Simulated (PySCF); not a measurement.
# C5H12BF: a tour of settings, part 3 of 3

PySCF 2.14.0. Atoms count from 0. Earlier steps stand in the parts before.

## Step 5: J couplings: BLYP/pcseg-1

The job: settings as JSON, then the geometry in Å.

```
{"job": {"kind": "j", "xc": "BLYP", "basis": "pcseg-1", "scf": {"aux": "cc-pvdz-ri", "max_cycle": 67}}, "charge": 0, "multiplicity": 1}
C     -0.799991    -1.036664     1.116093
C     -0.595304    -0.416615    -0.265237
C     -1.806910     0.432950    -0.642246
C      0.715586     0.411101    -0.325988
C      1.930796    -0.510609    -0.483681
B      0.866211     1.420559     0.891691
F     -0.007468     2.393478     1.047981
H     -0.917283    -0.255887     1.865487
H      0.047172    -1.657334     1.396693
H     -1.693462    -1.658155     1.123165
H     -0.508635    -1.228587    -0.997643
H     -1.931085     1.259463     0.051645
H     -2.711397    -0.171733    -0.618182
H     -1.695594     0.839724    -1.645238
H      0.647365     1.010638    -1.244023
H      2.056479    -1.142379     0.391400
H      1.818901    -1.151474    -1.356480
H      2.837296     0.077339    -0.605305
H      1.737518     1.393437     1.680676
```

Level: BLYP/pcseg-1 indirect spin-spin coupling, non-relativistic, gas phase.

What it wrote:

```text
final grid: 143320 points
cycle   1  E = -322.1661561481  dE =  3.179e-01  |g| = 7.021e-01  |ddm| = 4.074e+00
cycle   2  E = -321.9593082801  dE =  2.068e-01  |g| = 1.181e+00  |ddm| = 1.987e+00
cycle   3  E = -322.2913539941  dE = -3.320e-01  |g| = 1.225e-01  |ddm| = 1.321e+00
cycle   4  E = -322.2939653987  dE = -2.611e-03  |g| = 5.296e-02  |ddm| = 1.442e-01
cycle   5  E = -322.2944871036  dE = -5.217e-04  |g| = 1.084e-02  |ddm| = 5.317e-02
cycle   6  E = -322.2945077719  dE = -2.067e-05  |g| = 5.806e-03  |ddm| = 1.643e-02
cycle   7  E = -322.2945153815  dE = -7.610e-06  |g| = 6.290e-04  |ddm| = 5.422e-03
cycle   8  E = -322.2945154844  dE = -1.029e-07  |g| = 1.725e-04  |ddm| = 9.513e-04
cycle   9  E = -322.2945154901  dE = -5.770e-09  |g| = 8.446e-05  |ddm| = 2.396e-04
cycle  10  E = -322.2945154920  dE = -1.868e-09  |g| = 8.600e-06  |ddm| = 9.698e-05
cycle  11  E = -322.2945154920  dE = -2.058e-11  |g| = 4.094e-06  |ddm| = 2.119e-05
converged SCF energy = -322.2945154920

Indirect spin-spin couplings (Hz)
  i      j    bonds     total        FC       PSO       DSO        SD
  0 C    1 C    1     43.414    43.530    -0.343     0.227         -
  0 C    2 C    2     -0.049     0.124    -0.186     0.013         -
  0 C    3 C    2      0.928     1.017    -0.126     0.037         -
  0 C    4 C    3      0.464     0.463    -0.004     0.004         -
  0 C    5 B    3      2.073     1.998     0.038     0.074    -0.037
  0 C    7 H    1    134.918   133.273     0.838     0.807         -
  0 C    8 H    1    135.547   133.965     0.827     0.755         -
  0 C    9 H    1    137.363   135.812     0.828     0.722         -
  0 C   10 H    2     -1.175    -1.185     0.088    -0.077         -
  0 C   11 H    3      2.456     2.440    -0.032     0.048         -
  0 C   12 H    3      2.236     2.209    -0.018     0.045         -
  0 C   13 H    3      9.115     9.280     0.268    -0.432         -
  0 C   14 H    3      6.822     6.964     0.256    -0.397         -
  0 C   17 H    4     -0.221    -0.136     0.194    -0.279         -
  1 C    2 C    1     44.008    44.243    -0.461     0.225         -
  1 C    3 C    1     39.214    39.302    -0.366     0.279         -
  1 C    4 C    2     -0.119     0.012    -0.169     0.038         -
  1 C    5 B    2     -0.732    -0.543    -0.166     0.074    -0.097
  1 C    6 F    3     -1.367    -0.582    -0.705     0.035    -0.115
  1 C    7 H    2     -1.654    -1.676     0.030    -0.008         -
  1 C    8 H    2     -1.340    -1.383     0.088    -0.045         -
  1 C    9 H    2     -1.394    -1.468     0.136    -0.062         -
  1 C   10 H    1    146.824   145.273     0.407     1.144         -
  1 C   11 H    2     -2.702    -2.761     0.072    -0.013         -
  1 C   12 H    2     -0.771    -0.839     0.131    -0.063         -
  1 C   13 H    2     -0.909    -0.932     0.079    -0.056         -
  1 C   14 H    2     -3.944    -4.112     0.047     0.121         -
  1 C   15 H    3      1.321     1.298    -0.066     0.089         -
  1 C   16 H    3      3.257     3.185    -0.072     0.144         -
  1 C   17 H    3      9.457     9.593     0.218    -0.354         -
  1 C   18 H    3      0.144     0.233     0.080    -0.170         -
  2 C    3 C    2      0.508     0.661    -0.189     0.037         -
  2 C    4 C    3      4.308     4.337     0.027    -0.057         -
  2 C    5 B    3      0.107     0.129    -0.012     0.008    -0.017
  2 C    6 F    4      3.664     3.994    -0.368     0.105    -0.067
  2 C    7 H    3      2.702     2.678    -0.034     0.057         -
  2 C    8 H    3      9.616     9.775     0.269    -0.429         -
  2 C    9 H    3      2.026     1.993     0.001     0.032         -
  2 C   10 H    2     -2.057    -2.009     0.033    -0.081         -
  2 C   11 H    1    138.646   137.155     0.689     0.802         -
  2 C   12 H    1    134.688   133.072     0.894     0.722         -
  2 C   13 H    1    136.673   135.081     0.856     0.737         -
  2 C   14 H    3      4.123     3.997    -0.087     0.212         -
  2 C   15 H    4     -0.192    -0.111     0.183    -0.264         -
  2 C   17 H    4      0.550     0.619     0.211    -0.281         -
  3 C    4 C    1     43.089    43.055    -0.182     0.216         -
  3 C    5 B    1     67.281    68.284    -1.711     0.328     0.381
  3 C    6 F    2     10.066    16.430    -7.205     0.030     0.812
  3 C    7 H    3      2.093     2.042    -0.050     0.102         -
  3 C    8 H    3      1.428     1.367    -0.065     0.127         -
  3 C    9 H    3      8.335     8.466     0.237    -0.367         -
  3 C   10 H    2     -1.863    -1.955     0.033     0.060         -
  3 C   11 H    3      1.576     1.533    -0.074     0.116         -
  3 C   12 H    3      8.035     8.176     0.224    -0.364         -
  3 C   13 H    3      1.882     1.811    -0.050     0.121         -
  3 C   14 H    1    132.143   129.977     1.013     1.152         -
  3 C   15 H    2     -1.770    -1.905     0.185    -0.050         -
  3 C   16 H    2     -1.640    -1.710     0.148    -0.078         -
  3 C   17 H    2     -0.388    -0.476     0.162    -0.074         -
  3 C   18 H    2     14.462    14.729    -0.244    -0.023         -
  4 C    5 B    2      2.255     2.270    -0.046     0.050    -0.019
  4 C    6 F    3     11.834    12.209    -0.319    -0.240     0.183
  4 C    8 H    4      0.180     0.109    -0.162     0.233         -
  4 C   10 H    3      4.573     4.446    -0.064     0.191         -
  4 C   11 H    4     -0.208    -0.135     0.188    -0.260         -
  4 C   12 H    4      0.962     1.043     0.204    -0.285         -
  4 C   14 H    2     -2.466    -2.482     0.078    -0.062         -
  4 C   15 H    1    136.873   135.326     0.822     0.725         -
  4 C   16 H    1    140.106   138.579     0.829     0.698         -
  4 C   17 H    1    136.108   134.521     0.907     0.680         -
  4 C   18 H    3      2.520     2.437    -0.006     0.088         -
  5 B    6 F    1   -115.952   -47.867   -66.097     0.651    -2.640
  5 B    7 H    4      0.267    -0.043    -0.360     0.623     0.047
  5 B   10 H    3      5.623     5.680     0.342    -0.423     0.024
  5 B   11 H    4     -0.153    -0.032    -0.280     0.188    -0.028
  5 B   12 H    4     -0.245    -0.098     0.220    -0.355    -0.012
  5 B   13 H    4     -0.195    -0.064     0.042    -0.152    -0.021
  5 B   14 H    2     -2.290    -2.411    -0.139     0.111     0.149
  5 B   15 H    3      2.841     2.939    -0.269     0.180    -0.009
  5 B   16 H    3     11.184    11.326     0.270    -0.418     0.006
  5 B   17 H    3      2.075     2.125    -0.253     0.211    -0.008
  5 B   18 H    1    149.507   149.197    -1.564     1.156     0.717
  6 F    7 H    5      3.009     1.501     0.195     0.996     0.318
  6 F    8 H    5      0.191     0.313     0.567    -0.682    -0.007
  6 F   10 H    4      0.957     1.700     0.644    -1.313    -0.073
  6 F   11 H    5      4.274     4.702    -2.338     1.813     0.097
  6 F   12 H    5      1.448     1.853     0.370    -0.775     0.000
  6 F   13 H    5     -1.036    -0.228    -0.647    -0.114    -0.047
  6 F   14 H    3      5.810     6.293    -0.857     0.022     0.353
  6 F   15 H    4     -2.230    -0.671    -0.573    -0.888    -0.098
  6 F   16 H    4      5.328     6.176     0.336    -1.213     0.028
  6 F   17 H    4     -1.707    -0.333    -0.489    -0.724    -0.161
  6 F   18 H    2     51.528    61.562    -9.682    -1.112     0.761
  7 H    8 H    2     -9.345    -8.955     1.784    -2.174         -
  7 H    9 H    2    -10.095    -9.669     1.846    -2.272         -
  7 H   10 H    3     10.127    11.031     1.705    -2.609         -
  7 H   11 H    4      0.370    -0.111    -1.062     1.543         -
  7 H   12 H    4     -0.228    -0.099     0.251    -0.380         -
  7 H   13 H    4     -0.603    -0.112     1.032    -1.524         -
  7 H   14 H    4     -0.440    -0.008     0.901    -1.333         -
  7 H   16 H    5     -0.382    -0.003     0.854    -1.233         -
  7 H   17 H    5     -0.284     0.035     0.697    -1.016         -
  7 H   18 H    5      0.774     0.596    -0.432     0.610         -
  8 H    9 H    2    -10.186    -9.715     1.909    -2.380         -
  8 H   10 H    3      1.933     1.965     0.147    -0.179         -
  8 H   11 H    4     -0.654    -0.172     0.994    -1.476         -
  8 H   12 H    4     -0.403     0.077     0.994    -1.475         -
  8 H   13 H    4      2.160     2.699     1.231    -1.770         -
  8 H   14 H    4     -0.698    -0.165     1.082    -1.615         -
  8 H   15 H    5      0.666    -0.177    -1.950     2.793         -
  8 H   17 H    5     -0.273    -0.042     0.518    -0.749         -
  8 H   18 H    5      0.302     0.198    -0.218     0.322         -
  9 H   10 H    3      2.138     2.153     0.130    -0.144         -
  9 H   11 H    4     -0.282    -0.127     0.312    -0.467         -
  9 H   12 H    4      0.324    -0.103    -0.975     1.402         -
  9 H   13 H    4     -0.350     0.127     0.996    -1.473         -
  9 H   14 H    4      1.260     1.775     1.181    -1.696         -
  9 H   15 H    5     -0.244    -0.037     0.464    -0.671         -
  9 H   16 H    5     -0.239     0.003     0.553    -0.796         -
  9 H   17 H    5     -0.519    -0.084     0.974    -1.409         -
  9 H   18 H    5      0.225     0.561     0.735    -1.072         -
 10 H   11 H    3      9.651    10.551     1.695    -2.595         -
 10 H   12 H    3      2.159     2.195     0.160    -0.196         -
 10 H   13 H    3      2.149     2.162     0.123    -0.135         -
 10 H   14 H    3      1.304     1.334     0.203    -0.233         -
 10 H   15 H    4     -0.157    -0.183    -0.064     0.089         -
 10 H   16 H    4      0.435    -0.238    -1.391     2.064         -
 10 H   17 H    4     -0.424     0.002     0.930    -1.356         -
 10 H   18 H    4      0.812     1.246     0.908    -1.342         -
 11 H   12 H    2    -10.080    -9.668     1.840    -2.251         -
 11 H   13 H    2     -9.966    -9.566     1.800    -2.200         -
 11 H   15 H    5     -0.308     0.000     0.670    -0.978         -
 11 H   16 H    5     -0.305     0.029     0.768    -1.101         -
 11 H   17 H    5     -0.350    -0.040     0.715    -1.025         -
 11 H   18 H    5     -0.432    -0.050     0.442    -0.824         -
 12 H   13 H    2     -9.936    -9.453     1.948    -2.432         -
 12 H   14 H    4      0.269     0.694     0.927    -1.351         -
 12 H   15 H    5     -0.353    -0.051     0.720    -1.022         -
 12 H   16 H    5     -0.240    -0.020     0.539    -0.759         -
 12 H   18 H    5     -0.366     0.052     0.807    -1.225         -
 13 H   14 H    4      0.483    -0.188    -1.388     2.059         -
 13 H   15 H    5     -0.333     0.006     0.779    -1.119         -
 13 H   17 H    5     -0.198     0.021     0.529    -0.747         -
 13 H   18 H    5     -0.394     0.027     0.737    -1.157         -
 14 H   15 H    3     10.626    11.493     1.735    -2.603         -
 14 H   16 H    3      2.188     2.173     0.105    -0.090         -
 14 H   17 H    3      2.474     2.472     0.142    -0.139         -
 14 H   18 H    3     -0.282     0.290     0.887    -1.459         -
 15 H   16 H    2     -9.480    -9.007     1.919    -2.391         -
 15 H   17 H    2    -10.434    -9.973     1.950    -2.411         -
 15 H   18 H    4      0.362     0.099    -0.506     0.768         -
 16 H   17 H    2     -9.952    -9.433     1.995    -2.515         -
 16 H   18 H    4     -0.392     0.024     0.939    -1.356         -
 17 H   18 H    4      0.405     0.170    -0.433     0.669         -
```

Wall time 45 s (1 thread of Arm Neoverse N1, shared host); peak memory 0.72 GiB.

A normal end doesn't make this result sound: the fitting basis cc-pvdz-ri is not made for Coulomb and exchange fitting here. Its HOMO lies at -6.70 eV, against -8.22 eV in step 2 (PBE0/pcSseg-1), a different level, so the two don't compare directly.

## Step 6: Shielding tensors: PBE0/MINI

The job, as its differences from that of step 5:

```diff
@@ -1,2 +1,2 @@
-{"job": {"kind": "j", "xc": "BLYP", "basis": "pcseg-1", "scf": {"aux": "cc-pvdz-ri", "max_cycle": 67}}, "charge": 0, "multiplicity": 1}
+{"job": {"kind": "nmr", "xc": "PBE0", "basis": "MINI", "pop": true}, "charge": 0, "multiplicity": 1}
 C     -0.799991    -1.036664     1.116093
```

With the program's defaults for keys left out, this is: GIAO PBE0/MINI NMR shielding, non-relativistic, gas phase.

What it wrote:

```text
coarse grid: 15048 points
cycle   1  E = -319.5761217195  dE =  7.930e-01  |g| = 3.400e-01  |ddm| = 6.033e+00
cycle   2  E = -319.5689444099  dE =  7.177e-03  |g| = 4.140e-01  |ddm| = 1.210e+00
cycle   3  E = -319.6239395166  dE = -5.500e-02  |g| = 4.775e-02  |ddm| = 6.146e-01
cycle   4  E = -319.6246627754  dE = -7.233e-04  |g| = 1.329e-02  |ddm| = 1.030e-01
cycle   5  E = -319.6247189738  dE = -5.620e-05  |g| = 1.685e-03  |ddm| = 2.363e-02
cycle   6  E = -319.6247198898  dE = -9.160e-07  |g| = 4.375e-04  |ddm| = 3.726e-03
final grid: 143320 points
cycle   7  E = -319.6461866626  dE = -1.493e-05  |g| = 4.886e-03  |ddm| = 2.309e-02
cycle   8  E = -319.6461890241  dE = -2.361e-06  |g| = 4.181e-03  |ddm| = 1.638e-02
cycle   9  E = -319.6461948810  dE = -5.857e-06  |g| = 2.529e-04  |ddm| = 7.554e-03
cycle  10  E = -319.6461949017  dE = -2.075e-08  |g| = 5.006e-05  |ddm| = 4.708e-04
cycle  11  E = -319.6461949025  dE = -8.171e-10  |g| = 1.282e-05  |ddm| = 9.200e-05
converged SCF energy = -319.6461949025

GIAO shielding tensors (ppm)
atom      isotropic    diamagn.    paramagn.     s11        s22        s33       span
  0 C      199.514     237.568     -38.055    189.618    197.783    211.140     21.521
  1 C      193.185     224.469     -31.284    176.397    196.952    206.205     29.808
  2 C      196.855     237.778     -40.923    180.958    196.516    213.091     32.133
  3 C      195.852     224.700     -28.848    177.226    191.429    218.900     41.675
  4 C      200.680     237.120     -36.440    186.774    203.625    211.641     24.867
  5 B      104.983     189.678     -84.695     70.673    111.212    133.065     62.392
  6 F       89.597     459.948    -370.351   -292.511   -110.207    671.508    964.019
  7 H       31.211      25.726       5.485     26.251     30.019     37.364     11.113
  8 H       29.688      25.567       4.121     23.136     29.056     36.873     13.737
  9 H       29.860      28.224       1.636     23.850     26.729     39.001     15.151
 10 H       29.278      25.736       3.542     23.934     27.593     36.307     12.374
 11 H       29.653      25.518       4.136     24.273     28.759     35.928     11.655
 12 H       29.639      28.366       1.273     23.396     26.731     38.790     15.394
 13 H       29.460      26.676       2.784     23.642     26.689     38.047     14.405
 14 H       29.297      25.775       3.522     22.708     28.985     36.197     13.489
 15 H       29.409      25.538       3.872     23.834     28.692     35.701     11.867
 16 H       29.764      26.480       3.284     23.876     27.561     37.855     13.979
 17 H       29.335      28.431       0.903     23.441     26.009     38.554     15.113
 18 H       24.059      27.751      -3.692     19.888     23.047     29.241      9.353
```

Run time: 8.6 s. Hardware: 1 thread of Arm Neoverse N1, shared host; peak memory 0.72 GiB.

This run: δ C1 33.5, C3 30.9, C2 29.9, C0 27.2, H18 6.66, H10 1.44 ppm.

## Step 7: Comparing the runs: NMR shifts

Shifts (ppm) of some atoms, chosen among heavy atoms and hydrogens apart, with basis size and wall time:

| run | C1 | C3 | C4 | H18 | H14 | B5 | F6 | functions | time |
| --- | --- | --- | --- | --- | --- | --- | --- | --- | --- |
| PBE0/pcSseg-1 | 40.6 | 37.0 | 18.3 | 5.58 | 0.90 | 61.1 | 8.9 | 179 | 44 s |
| PBE0/MINI | 33.5 | 30.9 | 26.1 | 6.66 | 1.43 | 44.4 | 149.4 | 47 | 8.6 s |

## Step 8: Outcome

This closing draws on all 3 parts.

| quantity | value |
| --- | --- |
| ¹³C shifts against TMS (PBE0/pcSseg-1) | 40.6, 37.0, 26.7, 22.2, 18.3 ppm |
| ¹H shifts against TMS (PBE0/pcSseg-1, means over atoms taken as alike) | 5.58, 1.44, 1.30, 1.27, 0.96, 0.90 ppm |
| ¹¹B shifts against BF3·OEt2 (PBE0/pcSseg-1) | 61.1 ppm |
| ¹⁹F shifts against CFCl3 (PBE0/pcSseg-1) | 8.9 ppm |
| lowest singlet (PBE0/def2-SVPD) | 5.75 eV (216 nm), f = 0.001 |
| brightest single state of those computed | state 3, 7.14 eV, f = 0.010 |
| lowest triplet | 5.18 eV |
| largest coupling of the table (PBE0/3-21G) | ¹J(B,F) B5–F6, -133.9 Hz |
| range of the shift of F6 | 8.9 to 149.4 ppm |
| property runs in this session | 5, of which 0 failed and 2 gave unsound results |

In words: Single values in the summary come from the first run of each kind that ended normally (PBE0/pcSseg-1; PBE0/def2-SVPD; PBE0/3-21G), which need not be the best level. At PBE0/pcSseg-1: The widest tensor belongs to F6: span 492 ppm, with a paramagnetic part of -307 ppm. The first singlet state (HOMO→LUMO 0.96) lies at 5.75 eV and is dark; of the 6 states computed, the strongest absorption comes from state 3 at 7.14 eV. The lowest triplet lies 0.57 eV below the lowest singlet (triplets in Tamm-Dancoff, singlets in full TDDFT). Of the pairs tabulated at PBE0/3-21G, B5–F6 couples most strongly (-133.9 Hz; Fermi contact -77.6 Hz). Couplings across rotatable bonds belong to this one conformer; where others are populated, the observed values are averages. In ppm, F6 moves most: its shift spreads over 140.4 ppm, from 8.9 (PBE0/pcSseg-1) to 149.4 (PBE0/MINI). A minimal basis is unusable for shieldings, so that end is no result. Part of that comes from the computed reference. Couplings from bases without tight functions are rough.
